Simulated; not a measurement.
# NbAl3: the cost of one run

Computed with an electronic-structure code (DFT PBE, scalar-relativistic, plane waves, PAW, unless a step's input says otherwise).

## 1. The structure to begin with

Symmetry: P6_3/m, No. 176, hexagonal system. Conventional cell: a = 6.372 Å, b = 6.372 Å, c = 3.610 Å, α = 90.00°, β = 90.00°, γ = 120.00°. Al (site symmetry m) has 3 Nb at 2.48 to 2.53 Å as nearest neighbours. Around Nb (site symmetry -6) lie 9 Al at 2.48 to 2.53 Å.

As a file:

```cif
data_structure
_symmetry_space_group_name_H-M 'P6_3/m'
_symmetry_Int_Tables_number 176
_cell_length_a 6.3723
_cell_length_b 6.3723
_cell_length_c 3.6098
_cell_angle_alpha 90.000
_cell_angle_beta 90.000
_cell_angle_gamma 120.000
_cell_volume 126.94
loop_
_atom_site_label
_atom_site_type_symbol
_atom_site_symmetry_multiplicity
_atom_site_Wyckoff_symbol
_atom_site_fract_x
_atom_site_fract_y
_atom_site_fract_z
_atom_site_occupancy
Al1 Al 6 h 0.38506 0.29878 0.25000 1
Nb1 Nb 2 c 0.33333 0.66667 0.25000 1
```

This is candidate A: LaBr3 type (P6_3/m, No. 176).

(A quick probe on a coarse mesh, which set the mesh and smearing, is not shown.)

## 3. A loose first relaxation (candidate A)

input.yaml reads:

```yaml
crystal:
  lattice:
    - [6.3723386821, 0.0, 0.0]
    - [-3.186169341, 5.5186071801, 0.0]
    - [0.0, 0.0, 3.6098023239]
  atoms:
    - { symbol: Al, position: [0.38506, 0.29878, 0.25] }
    - { symbol: Al, position: [0.08628, 0.38506, 0.75] }
    - { symbol: Al, position: [0.70122, 0.08628, 0.25] }
    - { symbol: Al, position: [0.61494, 0.70122, 0.75] }
    - { symbol: Al, position: [0.91372, 0.61494, 0.25] }
    - { symbol: Al, position: [0.29878, 0.91372, 0.75] }
    - { symbol: Nb, position: [0.3333333333, 0.6666666667, 0.25] }
    - { symbol: Nb, position: [0.6666666667, 0.3333333333, 0.75] }
basis:
  ecutwfc: 420
kpoints:
  mp_grid: { grid: [3, 3, 6] }
hamiltonian:
  xc: pbe
scf:
  occupations: { method: gaussian, width: 0.1 }
  lower_state_search: "off"
output:
  forces: true
  stress: true
  eigenvalues: true
relax:
  adjacent_minimum: "off"
  f_tol: 0.04
  max_steps: 70
  cell: { stress_tol: 0.4 }
```

Launch:

```console
> dft run input.yaml --threads 1 --pin off --max-ram 2560MiB --backend cpu --events-out ev --progress --plain --runs-dir out
```

What time and memory should one allow on 1 thread of Arm Neoverse V1, shared host?

About 62 s, with a peak of 0.38 GiB.
